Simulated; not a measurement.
# EuCd2P2: the cost of one run

Program: an electronic-structure code. Level of theory: DFT PBE+U (U_eff = 6 eV on Eu 4f), scalar-relativistic, plane waves, PAW. These are calculated values, not measurements.

## 1. Starting point

The structure is trigonal, space group P-3m1 (No. 164). Conventional cell: a = 4.372 Å, b = 4.372 Å, c = 7.201 Å, α = 90.00°, β = 90.00°, γ = 120.00°. Eu (site symmetry -3m) has 6 P at 3.09 Å as nearest neighbours. Cd (site symmetry 3m) has 4 P at 2.66 to 2.80 Å as nearest neighbours. Around P (site symmetry 3m) lie 4 Cd at 2.66 to 2.80 Å and 3 Eu at 3.09 Å.

Structure file:

```cif
data_structure
_symmetry_space_group_name_H-M 'P 1'
_symmetry_Int_Tables_number 1
_cell_length_a 4.3716
_cell_length_b 4.3716
_cell_length_c 7.2008
_cell_angle_alpha 90.000
_cell_angle_beta 90.000
_cell_angle_gamma 120.000
_cell_volume 119.18
loop_
_atom_site_label
_atom_site_type_symbol
_atom_site_fract_x
_atom_site_fract_y
_atom_site_fract_z
_atom_site_occupancy
Eu1 Eu 0.00000 0.00000 0.00000 1
Cd1 Cd 0.66667 0.33333 0.36321 1
Cd2 Cd 0.33333 0.66667 0.63679 1
P1 P 0.66667 0.33333 0.75239 1
P2 P 0.33333 0.66667 0.24761 1
```

An earlier run at PBE+U (U_eff = 6 eV on Eu 4f) left this cell at 23.835 Å³/atom and 0.00 GPa (4×4×4 mesh).

## 2. Ferromagnetic, larger cell

File input.yaml:

```yaml
crystal:
  lattice:
    - [4.3715977641, 0.0, 0.0]
    - [-2.1857988821, 3.7859147189, 0.0]
    - [0.0, 0.0, 14.4016220436]
  atoms:
    - { symbol: Eu, position: [0.0, 0.0, 0.0], spin: 7.0 }
    - { symbol: Cd, position: [0.6666666667, 0.3333333333, 0.1816067701] }
    - { symbol: Cd, position: [0.3333333333, 0.6666666667, 0.3183932299] }
    - { symbol: P, position: [0.6666666667, 0.3333333333, 0.3761947467] }
    - { symbol: P, position: [0.3333333333, 0.6666666667, 0.1238052533] }
    - { symbol: Eu, position: [0.0, 0.0, 0.5], spin: 7.0 }
    - { symbol: Cd, position: [0.6666666667, 0.3333333333, 0.6816067701] }
    - { symbol: Cd, position: [0.3333333333, 0.6666666667, 0.8183932299] }
    - { symbol: P, position: [0.6666666667, 0.3333333333, 0.8761947467] }
    - { symbol: P, position: [0.3333333333, 0.6666666667, 0.6238052533] }
basis:
  ecutwfc: 300
  ecutrho_ratio: 4
kpoints:
  mp_grid: { grid: [4, 4, 1] }
hamiltonian:
  xc: pbe
  hubbard: { sites: [{ species: Eu, l: f, u_eff: 6.0 }] }
scf:
  occupations: { method: gaussian, width: 0.05 }
output:
  forces: true
  stress: true
  eigenvalues: true
  populations: true
  hubbard: { sites: [{ species: Eu, l: f }] }
magnetization:
  spin_polarized: true
```

Launch:

```console
dft run input.yaml --threads 4 --pin off --max-ram 10240MiB --backend cpu --events-out ev --progress --plain --runs-dir out
```

What time and memory should one allow on 4 threads of Arm Neoverse V2, shared host?

About 7.5 s, with a peak of 0.64 GiB.
